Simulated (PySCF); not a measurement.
# GeClF2−, an adduct: interaction energy, part 3 of 4

PySCF 2.14.0. Atoms count from 0, parts from 1.

## 8. Coupled-cluster interaction energy: CCSD(T) and MP2, 2.11 Å

What the job is given:

```
{"job": {"kind": "intercc", "basis": "aug-cc-pVDZ", "basis_mid": "aug-cc-pVTZ", "basis_large": "aug-cc-pVQZ"}, "charge": -1, "multiplicity": 1, "parts": [{"atoms": "0-2", "charge": 0, "multiplicity": 1}, {"atoms": "3-3", "charge": -1, "multiplicity": 1}]}
F      0.183732    -0.080631    -1.306255
Ge     0.681187    -0.600952     0.350429
F     -0.824440    -0.015007     1.159371
Cl     0.073520    -2.610631     0.151698
```

With the program's defaults for keys left out, this is: CCSD(T)/aug-cc-pVDZ and MP2/aug-cc-pVTZ, aug-cc-pVQZ counterpoise interaction energy, frozen core, gas phase.

The program printed:

```text
part 1, own basis, geometry of the cluster: E = -2274.4385534608 (as before)

part 2, own basis, geometry of the cluster: E = -459.5737370343 (as before)

part 1, own basis, relaxed alone: E = -2274.4455183604 (as before)

part 2, own basis, relaxed alone: E = -459.5737370343 (as before)

cluster
final grid: 6248 points
cycle   1  E = -2734.0454048818  dE = -1.416e-01  |g| = 1.722e-01  |ddm| = 1.899e+00
cycle   2  E = -2734.0635311820  dE = -1.813e-02  |g| = 7.064e-02  |ddm| = 6.299e-01
cycle   3  E = -2734.0669831922  dE = -3.452e-03  |g| = 3.121e-02  |ddm| = 2.308e-01
cycle   4  E = -2734.0678913302  dE = -9.081e-04  |g| = 8.551e-03  |ddm| = 1.601e-01
cycle   5  E = -2734.0679389141  dE = -4.758e-05  |g| = 3.175e-03  |ddm| = 2.969e-02
cycle   6  E = -2734.0679450926  dE = -6.179e-06  |g| = 8.549e-04  |ddm| = 1.085e-02
cycle   7  E = -2734.0679454700  dE = -3.774e-07  |g| = 3.598e-04  |ddm| = 2.317e-03
cycle   8  E = -2734.0679455176  dE = -4.763e-08  |g| = 7.608e-05  |ddm| = 8.602e-04
cycle   9  E = -2734.0679455215  dE = -3.872e-09  |g| = 1.820e-05  |ddm| = 2.512e-04
cycle  10  E = -2734.0679455218  dE = -2.437e-10  |g| = 5.417e-06  |ddm| = 5.371e-05
converged SCF energy = -2734.0679455218

part 1 in the basis of the cluster
final grid: 6248 points
cycle   1  E = -2274.4388511662  dE = -2.903e-04  |g| = 3.399e-03  |ddm| = 3.887e-01
cycle   2  E = -2274.4388546023  dE = -3.436e-06  |g| = 6.409e-04  |ddm| = 4.072e-02
cycle   3  E = -2274.4388546845  dE = -8.221e-08  |g| = 2.794e-04  |ddm| = 5.472e-03
cycle   4  E = -2274.4388546922  dE = -7.653e-09  |g| = 2.850e-05  |ddm| = 7.434e-04
cycle   5  E = -2274.4388546923  dE = -1.805e-10  |g| = 1.515e-05  |ddm| = 1.026e-04
converged SCF energy = -2274.4388546923

part 2 in the basis of the cluster
final grid: 6248 points
cycle   1  E = -459.5735220358  dE = -4.550e-05  |g| = 1.426e-03  |ddm| = 8.088e-02
cycle   2  E = -459.5735227165  dE = -6.807e-07  |g| = 2.762e-04  |ddm| = 8.168e-03
cycle   3  E = -459.5735227653  dE = -4.886e-08  |g| = 1.324e-04  |ddm| = 1.482e-03
cycle   4  E = -459.5735227707  dE = -5.406e-09  |g| = 2.011e-05  |ddm| = 3.748e-04
cycle   5  E = -459.5735227712  dE = -4.559e-10  |g| = 1.732e-06  |ddm| = 1.619e-04
converged SCF energy = -459.5735227712

Interaction energy (kcal/mol)
  counterpoise      -38.344
  uncorrected       -42.198
  dispersion part     0.000
  deformation         2.554
  binding           -35.790

Decomposition of the uncorrected value (kcal/mol)
  electrostatic    -159.592
  Pauli             227.480
  orbital          -102.971
  dispersion          0.000
  correlation        -7.115

Charge of each part in the cluster: -0.328 -0.672
part 1, own basis, geometry of the cluster: E = -2274.4573636697 (as before)

part 2, own basis, geometry of the cluster: E = -459.5765936161 (as before)

part 1, own basis, relaxed alone: E = -2274.4647944360 (as before)

part 2, own basis, relaxed alone: E = -459.5765936161 (as before)

cluster
final grid: 6248 points
cycle   1  E = -2734.0675574502  dE = -1.418e-01  |g| = 1.787e-01  |ddm| = 2.216e+00
cycle   2  E = -2734.0858117425  dE = -1.825e-02  |g| = 7.382e-02  |ddm| = 5.928e-01
cycle   3  E = -2734.0892455423  dE = -3.434e-03  |g| = 3.226e-02  |ddm| = 2.505e-01
cycle   4  E = -2734.0902376401  dE = -9.921e-04  |g| = 9.565e-03  |ddm| = 1.693e-01
cycle   5  E = -2734.0902882973  dE = -5.066e-05  |g| = 3.685e-03  |ddm| = 3.456e-02
cycle   6  E = -2734.0902957677  dE = -7.470e-06  |g| = 8.444e-04  |ddm| = 1.482e-02
cycle   7  E = -2734.0902962462  dE = -4.784e-07  |g| = 3.311e-04  |ddm| = 3.267e-03
cycle   8  E = -2734.0902962848  dE = -3.866e-08  |g| = 9.707e-05  |ddm| = 8.739e-04
cycle   9  E = -2734.0902962896  dE = -4.812e-09  |g| = 2.138e-05  |ddm| = 3.795e-04
cycle  10  E = -2734.0902962899  dE = -3.006e-10  |g| = 6.402e-06  |ddm| = 7.930e-05
converged SCF energy = -2734.0902962899

part 1 in the basis of the cluster
final grid: 6248 points
cycle   1  E = -2274.4574379258  dE = -6.765e-05  |g| = 1.536e-03  |ddm| = 3.503e-01
cycle   2  E = -2274.4574386121  dE = -6.864e-07  |g| = 2.415e-04  |ddm| = 2.127e-02
cycle   3  E = -2274.4574386250  dE = -1.284e-08  |g| = 1.173e-04  |ddm| = 2.495e-03
cycle   4  E = -2274.4574386261  dE = -1.067e-09  |g| = 9.654e-06  |ddm| = 2.801e-04
cycle   5  E = -2274.4574386261  dE = -2.547e-11  |g| = 4.549e-06  |ddm| = 5.814e-05
converged SCF energy = -2274.4574386261

part 2 in the basis of the cluster
final grid: 6248 points
cycle   1  E = -459.5763595287  dE = -1.107e-05  |g| = 1.001e-03  |ddm| = 9.166e-02
cycle   2  E = -459.5763599840  dE = -4.553e-07  |g| = 2.787e-04  |ddm| = 7.339e-03
cycle   3  E = -459.5763600316  dE = -4.757e-08  |g| = 1.162e-04  |ddm| = 1.660e-03
cycle   4  E = -459.5763600392  dE = -7.549e-09  |g| = 1.124e-05  |ddm| = 8.095e-04
cycle   5  E = -459.5763600393  dE = -1.606e-10  |g| = 1.083e-06  |ddm| = 1.863e-04
converged SCF energy = -459.5763600393

Interaction energy (kcal/mol)
  counterpoise      -40.430
  uncorrected       -43.643
  dispersion part     0.000
  deformation         3.382
  binding           -37.048

Decomposition of the uncorrected value (kcal/mol)
  electrostatic    -159.032
  Pauli             226.800
  orbital          -103.271
  dispersion          0.000
  correlation        -8.140

Charge of each part in the cluster: -0.328 -0.672
part 1 in the basis of the cluster: E(HF) = -2274.316285614  E2 = -0.523393914  E(CCSD corr) = -0.530164369  (T) = -0.015925316
part 2 in the basis of the cluster: E(HF) = -459.563803923  E2 = -0.161846002  E(CCSD corr) = -0.173433589  (T) = -0.004613603
cluster: E(HF) = -2733.929713329  E2 = -0.684493002  E(CCSD corr) = -0.700702650  (T) = -0.020061961

Counterpoise interaction energy (kcal/mol)
  hf_small                 -31.139
  mp2_small                -30.671
  ccsd_small               -29.323
  ccsdt_small              -29.023
  hf_large                 -35.453
  mp2_large                -40.430
  hf_middle                -34.870
  mp2_middle               -38.344
  scs_mp2_large            -37.928
  mp2_limit                -41.526
  ccsdt_less_mp2             1.647
  ccsdt_limit_estimate     -39.878
  bsse_mp2_large             3.214
```

Wall time 6 min (1 thread of Arm Neoverse N1, shared host); peak memory 1.5 GiB.

Contacts at this geometry (a selection, picked against the atoms' radii; other short pairs can be missing):

| atoms | distance (Å) | kind (by distance and angle) | angle (°) |
| --- | --- | --- | --- |
| Ge1···Cl3 | 2.11 | bonding distance | – |

Differences are taken before rounding.

| method | interaction energy (kcal/mol) | from CCSD(T), limit estimate (kcal/mol) |
| --- | --- | --- |
| HF/aug-cc-pVDZ | -31.14 | +8.74 |
| MP2/aug-cc-pVDZ | -30.67 | +9.21 |
| CCSD/aug-cc-pVDZ | -29.32 | +10.56 |
| CCSD(T)/aug-cc-pVDZ | -29.02 | +10.85 |
| HF/aug-cc-pVQZ | -35.45 | +4.43 |
| MP2/aug-cc-pVQZ | -40.43 | -0.55 |
| SCS-MP2/aug-cc-pVQZ | -37.93 | +1.95 |
| MP2, extrapolated | -41.53 | -1.65 |
| CCSD(T), limit estimate | -39.88 | 0 |

These energies keep the parts at their geometry in the cluster; deforming them to it costs 3.38 kcal/mol (MP2).

At this geometry Ge1 and Cl3 of different parts are bonded (2.11 Å), so this energy is that of a chemical bond rather than of a weak contact.

## 9. Coupled-cluster interaction energy: CCSD(T) and MP2, 3.51 Å

The job, as its differences from that of step 8:

```diff
@@ -4,2 +4,2 @@
 F     -0.824440    -0.015007     1.159371
-Cl     0.073520    -2.610631     0.151698
+Cl    -0.331590    -3.950418     0.019211
```

With the program's defaults for keys left out, this is: CCSD(T)/aug-cc-pVDZ and MP2/aug-cc-pVTZ, aug-cc-pVQZ counterpoise interaction energy, frozen core, gas phase.

The program printed:

```text
part 1, own basis, geometry of the cluster: E = -2274.4385534608 (as before)

part 2, own basis, geometry of the cluster: E = -459.5737370343 (as before)

part 1, own basis, relaxed alone: E = -2274.4455183604 (as before)

part 2, own basis, relaxed alone: E = -459.5737370343 (as before)

cluster
final grid: 6248 points
cycle   1  E = -2734.0403720287  dE = -1.121e-02  |g| = 4.605e-02  |ddm| = 3.697e-01
cycle   2  E = -2734.0420194074  dE = -1.647e-03  |g| = 1.845e-02  |ddm| = 1.159e-01
cycle   3  E = -2734.0424184808  dE = -3.991e-04  |g| = 1.077e-02  |ddm| = 5.991e-02
cycle   4  E = -2734.0425227857  dE = -1.043e-04  |g| = 3.804e-03  |ddm| = 3.532e-02
cycle   5  E = -2734.0425365344  dE = -1.375e-05  |g| = 1.137e-03  |ddm| = 1.427e-02
cycle   6  E = -2734.0425377041  dE = -1.170e-06  |g| = 3.165e-04  |ddm| = 4.379e-03
cycle   7  E = -2734.0425377592  dE = -5.509e-08  |g| = 9.249e-05  |ddm| = 8.772e-04
cycle   8  E = -2734.0425377651  dE = -5.906e-09  |g| = 2.315e-05  |ddm| = 3.121e-04
cycle   9  E = -2734.0425377656  dE = -4.407e-10  |g| = 7.634e-06  |ddm| = 7.316e-05
converged SCF energy = -2734.0425377656

part 1 in the basis of the cluster
final grid: 6248 points
cycle   1  E = -2274.4386237849  dE = -6.940e-05  |g| = 1.418e-03  |ddm| = 1.426e-01
cycle   2  E = -2274.4386245176  dE = -7.327e-07  |g| = 2.092e-04  |ddm| = 1.329e-02
cycle   3  E = -2274.4386245314  dE = -1.383e-08  |g| = 8.290e-05  |ddm| = 1.670e-03
cycle   4  E = -2274.4386245322  dE = -7.285e-10  |g| = 1.046e-05  |ddm| = 1.491e-04
converged SCF energy = -2274.4386245322

part 2 in the basis of the cluster
final grid: 6248 points
cycle   1  E = -459.5735464977  dE = -1.766e-05  |g| = 9.861e-04  |ddm| = 3.326e-02
cycle   2  E = -459.5735469146  dE = -4.168e-07  |g| = 2.272e-04  |ddm| = 4.377e-03
cycle   3  E = -459.5735469488  dE = -3.422e-08  |g| = 1.059e-04  |ddm| = 8.845e-04
cycle   4  E = -459.5735469530  dE = -4.184e-09  |g| = 1.272e-05  |ddm| = 3.758e-04
cycle   5  E = -459.5735469532  dE = -1.773e-10  |g| = 1.462e-06  |ddm| = 9.053e-05
converged SCF energy = -459.5735469532

Interaction energy (kcal/mol)
  counterpoise      -20.010
  uncorrected       -20.662
  dispersion part     0.000
  deformation         2.554
  binding           -17.456

Decomposition of the uncorrected value (kcal/mol)
  electrostatic     -16.252
  Pauli               5.532
  orbital            -8.391
  dispersion          0.000
  correlation        -1.552

Charge of each part in the cluster: -0.064 -0.936
part 1, own basis, geometry of the cluster: E = -2274.4573636697 (as before)

part 2, own basis, geometry of the cluster: E = -459.5765936161 (as before)

part 1, own basis, relaxed alone: E = -2274.4647944360 (as before)

part 2, own basis, relaxed alone: E = -459.5765936161 (as before)

cluster
final grid: 6248 points
cycle   1  E = -2734.0620232360  dE = -1.120e-02  |g| = 5.049e-02  |ddm| = 3.965e-01
cycle   2  E = -2734.0637176631  dE = -1.694e-03  |g| = 1.898e-02  |ddm| = 3.258e-01
cycle   3  E = -2734.0641235423  dE = -4.059e-04  |g| = 1.136e-02  |ddm| = 9.240e-02
cycle   4  E = -2734.0642345764  dE = -1.110e-04  |g| = 4.190e-03  |ddm| = 6.523e-02
cycle   5  E = -2734.0642506860  dE = -1.611e-05  |g| = 1.204e-03  |ddm| = 2.790e-02
cycle   6  E = -2734.0642519897  dE = -1.304e-06  |g| = 3.339e-04  |ddm| = 5.396e-03
cycle   7  E = -2734.0642520502  dE = -6.050e-08  |g| = 1.044e-04  |ddm| = 1.125e-03
cycle   8  E = -2734.0642520569  dE = -6.681e-09  |g| = 3.141e-05  |ddm| = 4.231e-04
cycle   9  E = -2734.0642520574  dE = -5.289e-10  |g| = 1.043e-05  |ddm| = 1.056e-04
converged SCF energy = -2734.0642520574

part 1 in the basis of the cluster
final grid: 6248 points
cycle   1  E = -2274.4573887643  dE = -2.428e-05  |g| = 8.537e-04  |ddm| = 8.007e-02
cycle   2  E = -2274.4573890326  dE = -2.683e-07  |g| = 1.031e-04  |ddm| = 6.465e-03
cycle   3  E = -2274.4573890373  dE = -4.680e-09  |g| = 1.541e-05  |ddm| = 8.313e-04
cycle   4  E = -2274.4573890373  dE = -3.911e-11  |g| = 7.111e-06  |ddm| = 4.511e-05
converged SCF energy = -2274.4573890373

part 2 in the basis of the cluster
final grid: 6248 points
cycle   1  E = -459.5763996870  dE = -5.487e-06  |g| = 8.097e-04  |ddm| = 3.140e-02
cycle   2  E = -459.5764000302  dE = -3.432e-07  |g| = 2.358e-04  |ddm| = 4.044e-03
cycle   3  E = -459.5764000669  dE = -3.668e-08  |g| = 9.944e-05  |ddm| = 1.181e-03
cycle   4  E = -459.5764000728  dE = -5.938e-09  |g| = 7.351e-06  |ddm| = 5.746e-04
cycle   5  E = -459.5764000729  dE = -5.821e-11  |g| = 1.384e-06  |ddm| = 8.478e-05
converged SCF energy = -459.5764000729

Interaction energy (kcal/mol)
  counterpoise      -20.190
  uncorrected       -20.626
  dispersion part     0.000
  deformation         3.382
  binding           -16.809

Decomposition of the uncorrected value (kcal/mol)
  electrostatic     -16.281
  Pauli               5.570
  orbital            -8.424
  dispersion          0.000
  correlation        -1.491

Charge of each part in the cluster: -0.064 -0.936
part 1 in the basis of the cluster: E(HF) = -2274.315778468  E2 = -0.521233345  E(CCSD corr) = -0.528085965  (T) = -0.015675527
part 2 in the basis of the cluster: E(HF) = -459.563684885  E2 = -0.159535990  E(CCSD corr) = -0.170949456  (T) = -0.004222959
cluster: E(HF) = -2733.909702656  E2 = -0.681643881  E(CCSD corr) = -0.699374148  (T) = -0.020201039

Counterpoise interaction energy (kcal/mol)
  hf_small                 -18.975
  mp2_small                -19.524
  ccsd_small               -19.188
  ccsdt_small              -19.378
  hf_large                 -19.116
  mp2_large                -20.190
  hf_middle                -19.055
  mp2_middle               -20.010
  scs_mp2_large            -19.726
  mp2_limit                -20.277
  ccsdt_less_mp2             0.146
  ccsdt_limit_estimate     -20.131
  bsse_mp2_large             0.436
```

Wall time 6 min (1 thread of Arm Neoverse N1, shared host); peak memory 1.5 GiB.

Contacts at this geometry (a selection, picked against the atoms' radii; other short pairs can be missing):

| atoms | distance (Å) | kind (by distance and angle) | angle (°) |
| --- | --- | --- | --- |
| Ge1···Cl3 | 3.52 | inside the van der Waals sum | – |

Differences are taken before rounding.

| method | interaction energy (kcal/mol) | from CCSD(T), limit estimate (kcal/mol) |
| --- | --- | --- |
| HF/aug-cc-pVDZ | -18.98 | +1.16 |
| MP2/aug-cc-pVDZ | -19.52 | +0.61 |
| CCSD/aug-cc-pVDZ | -19.19 | +0.94 |
| CCSD(T)/aug-cc-pVDZ | -19.38 | +0.75 |
| HF/aug-cc-pVQZ | -19.12 | +1.02 |
| MP2/aug-cc-pVQZ | -20.19 | -0.06 |
| SCS-MP2/aug-cc-pVQZ | -19.73 | +0.41 |
| MP2, extrapolated | -20.28 | -0.15 |
| CCSD(T), limit estimate | -20.13 | 0 |

These energies keep the parts at their geometry in the cluster; deforming them to it costs 3.38 kcal/mol (MP2).

## 10. Coupled-cluster interaction energy: CCSD(T) and MP2, 4.69 Å

The job, as its differences from that of step 9:

```diff
@@ -4,2 +4,2 @@
 F     -0.824440    -0.015007     1.159371
-Cl    -0.331590    -3.950418     0.019211
+Cl    -0.669183    -5.066906    -0.091195
```

Level: CCSD(T)/aug-cc-pVDZ and MP2/aug-cc-pVTZ, aug-cc-pVQZ counterpoise interaction energy, frozen core, gas phase.

The program printed:

```text
part 1, own basis, geometry of the cluster: E = -2274.4385534608 (as before)

part 2, own basis, geometry of the cluster: E = -459.5737370343 (as before)

part 1, own basis, relaxed alone: E = -2274.4455183604 (as before)

part 2, own basis, relaxed alone: E = -459.5737370343 (as before)

cluster
final grid: 6248 points
cycle   1  E = -2734.0249068052  dE = -2.564e-03  |g| = 2.319e-02  |ddm| = 1.603e-01
cycle   2  E = -2734.0251738809  dE = -2.671e-04  |g| = 8.074e-03  |ddm| = 4.739e-02
cycle   3  E = -2734.0252254230  dE = -5.154e-05  |g| = 4.738e-03  |ddm| = 1.894e-02
cycle   4  E = -2734.0252412065  dE = -1.578e-05  |g| = 1.780e-03  |ddm| = 1.153e-02
cycle   5  E = -2734.0252443510  dE = -3.145e-06  |g| = 5.105e-04  |ddm| = 6.394e-03
cycle   6  E = -2734.0252446398  dE = -2.888e-07  |g| = 1.062e-04  |ddm| = 2.600e-03
cycle   7  E = -2734.0252446468  dE = -6.974e-09  |g| = 3.814e-05  |ddm| = 3.247e-04
cycle   8  E = -2734.0252446477  dE = -8.999e-10  |g| = 9.550e-06  |ddm| = 1.125e-04
converged SCF energy = -2734.0252446477

part 1 in the basis of the cluster
final grid: 6248 points
cycle   1  E = -2274.4385755468  dE = -2.195e-05  |g| = 7.186e-04  |ddm| = 8.698e-02
cycle   2  E = -2274.4385758051  dE = -2.583e-07  |g| = 9.573e-05  |ddm| = 8.896e-03
cycle   3  E = -2274.4385758099  dE = -4.857e-09  |g| = 2.370e-05  |ddm| = 1.181e-03
cycle   4  E = -2274.4385758100  dE = -5.684e-11  |g| = 4.622e-06  |ddm| = 5.532e-05
converged SCF energy = -2274.4385758100

part 2 in the basis of the cluster
final grid: 6248 points
cycle   1  E = -459.5736107214  dE = -5.189e-06  |g| = 5.700e-04  |ddm| = 1.413e-02
cycle   2  E = -459.5736109100  dE = -1.886e-07  |g| = 1.497e-04  |ddm| = 2.861e-03
cycle   3  E = -459.5736109273  dE = -1.727e-08  |g| = 6.877e-05  |ddm| = 6.067e-04
cycle   4  E = -459.5736109296  dE = -2.323e-09  |g| = 5.957e-06  |ddm| = 3.090e-04
cycle   5  E = -459.5736109296  dE = -3.854e-11  |g| = 1.041e-06  |ddm| = 3.963e-05
converged SCF energy = -459.5736109296

Interaction energy (kcal/mol)
  counterpoise       -7.920
  uncorrected        -8.058
  dispersion part     0.000
  deformation         2.554
  binding            -5.365

Decomposition of the uncorrected value (kcal/mol)
  electrostatic      -6.674
  Pauli               0.284
  orbital            -1.821
  dispersion          0.000
  correlation         0.153

Charge of each part in the cluster: -0.010 -0.990
part 1, own basis, geometry of the cluster: E = -2274.4573636697 (as before)

part 2, own basis, geometry of the cluster: E = -459.5765936161 (as before)

part 1, own basis, relaxed alone: E = -2274.4647944360 (as before)

part 2, own basis, relaxed alone: E = -459.5765936161 (as before)

cluster
final grid: 6248 points
cycle   1  E = -2734.0465587476  dE = -2.543e-03  |g| = 2.639e-02  |ddm| = 1.865e-01
cycle   2  E = -2734.0468418460  dE = -2.831e-04  |g| = 8.318e-03  |ddm| = 2.039e-01
cycle   3  E = -2734.0468962203  dE = -5.437e-05  |g| = 5.006e-03  |ddm| = 3.661e-02
cycle   4  E = -2734.0469126651  dE = -1.644e-05  |g| = 1.979e-03  |ddm| = 2.719e-02
cycle   5  E = -2734.0469162460  dE = -3.581e-06  |g| = 5.452e-04  |ddm| = 1.599e-02
cycle   6  E = -2734.0469165745  dE = -3.285e-07  |g| = 1.057e-04  |ddm| = 3.307e-03
cycle   7  E = -2734.0469165826  dE = -8.044e-09  |g| = 3.312e-05  |ddm| = 3.964e-04
cycle   8  E = -2734.0469165833  dE = -7.340e-10  |g| = 1.067e-05  |ddm| = 1.240e-04
converged SCF energy = -2734.0469165833

part 1 in the basis of the cluster
final grid: 6248 points
cycle   1  E = -2274.4573680977  dE = -4.325e-06  |g| = 3.111e-04  |ddm| = 4.615e-02
cycle   2  E = -2274.4573681392  dE = -4.143e-08  |g| = 3.615e-05  |ddm| = 3.088e-03
cycle   3  E = -2274.4573681398  dE = -6.589e-10  |g| = 5.033e-06  |ddm| = 3.421e-04
converged SCF energy = -2274.4573681398

part 2 in the basis of the cluster
final grid: 6248 points
cycle   1  E = -459.5764688096  dE = -2.560e-06  |g| = 5.363e-04  |ddm| = 1.429e-02
cycle   2  E = -459.5764689773  dE = -1.678e-07  |g| = 1.579e-04  |ddm| = 2.670e-03
cycle   3  E = -459.5764689954  dE = -1.808e-08  |g| = 6.862e-05  |ddm| = 7.218e-04
cycle   4  E = -459.5764689983  dE = -2.916e-09  |g| = 5.138e-06  |ddm| = 3.445e-04
cycle   5  E = -459.5764689984  dE = -2.916e-11  |g| = 1.311e-06  |ddm| = 4.207e-05
converged SCF energy = -459.5764689984

Interaction energy (kcal/mol)
  counterpoise       -7.956
  uncorrected        -8.053
  dispersion part     0.000
  deformation         3.382
  binding            -4.575

Decomposition of the uncorrected value (kcal/mol)
  electrostatic      -6.671
  Pauli               0.280
  orbital            -1.820
  dispersion          0.000
  correlation         0.159

Charge of each part in the cluster: -0.010 -0.990
part 1 in the basis of the cluster: E(HF) = -2274.315670218  E2 = -0.520887686  E(CCSD corr) = -0.527751643  (T) = -0.015629230
part 2 in the basis of the cluster: E(HF) = -459.563667435  E2 = -0.159244805  E(CCSD corr) = -0.170663708  (T) = -0.004150596
cluster: E(HF) = -2733.892391813  E2 = -0.679638817  E(CCSD corr) = -0.697956440  (T) = -0.019684798

Counterpoise interaction energy (kcal/mol)
  hf_small                  -8.192
  mp2_small                 -7.882
  ccsd_small                -7.904
  ccsdt_small               -7.844
  hf_large                  -8.207
  mp2_large                 -7.956
  hf_middle                 -8.194
  mp2_middle                -7.920
  scs_mp2_large             -7.901
  mp2_limit                 -7.973
  ccsdt_less_mp2             0.038
  ccsdt_limit_estimate      -7.935
  bsse_mp2_large             0.097
```

Wall time 6.1 min (1 thread of Arm Neoverse N1, shared host); peak memory 1.5 GiB.

Contacts at this geometry (a selection, picked against the atoms' radii; other short pairs can be missing):

| atoms | distance (Å) | kind (by distance and angle) | angle (°) |
| --- | --- | --- | --- |
| Ge1···Cl3 | 4.69 | beyond van der Waals contact | – |

Differences are taken before rounding.

| method | interaction energy (kcal/mol) | from CCSD(T), limit estimate (kcal/mol) |
| --- | --- | --- |
| HF/aug-cc-pVDZ | -8.19 | -0.26 |
| MP2/aug-cc-pVDZ | -7.88 | +0.05 |
| CCSD/aug-cc-pVDZ | -7.90 | +0.03 |
| CCSD(T)/aug-cc-pVDZ | -7.84 | +0.09 |
| HF/aug-cc-pVQZ | -8.21 | -0.27 |
| MP2/aug-cc-pVQZ | -7.96 | -0.02 |
| SCS-MP2/aug-cc-pVQZ | -7.90 | +0.03 |
| MP2, extrapolated | -7.97 | -0.04 |
| CCSD(T), limit estimate | -7.94 | 0 |

These energies keep the parts at their geometry in the cluster; deforming them to it costs 3.38 kcal/mol (MP2).

## 11. The curve

Counterpoise interaction energies (kcal/mol):

| Ge1···Cl3 (Å) | HF | MP2 limit | CCSD(T) estimate | time |
| --- | --- | --- | --- | --- |
| 2.11 | -35.45 | -41.53 | -39.88 | 6 min |
| 2.23 | -40.63 | -46.04 | -44.68 | 5.9 min |
| 2.34 | -42.00 | -46.96 | -45.82 | 6.2 min |
| 2.46 | -41.18 | -45.76 | -44.82 | 6 min |
| 2.58 | -39.15 | -43.38 | -42.59 | 6 min |
| 2.93 | -30.83 | -33.87 | -33.43 | 6 min |
| 3.51 | -19.12 | -20.28 | -20.13 | 6 min |
| 4.69 | -8.21 | -7.97 | -7.94 | 6.1 min |

(Continued in part 4 of 4.)
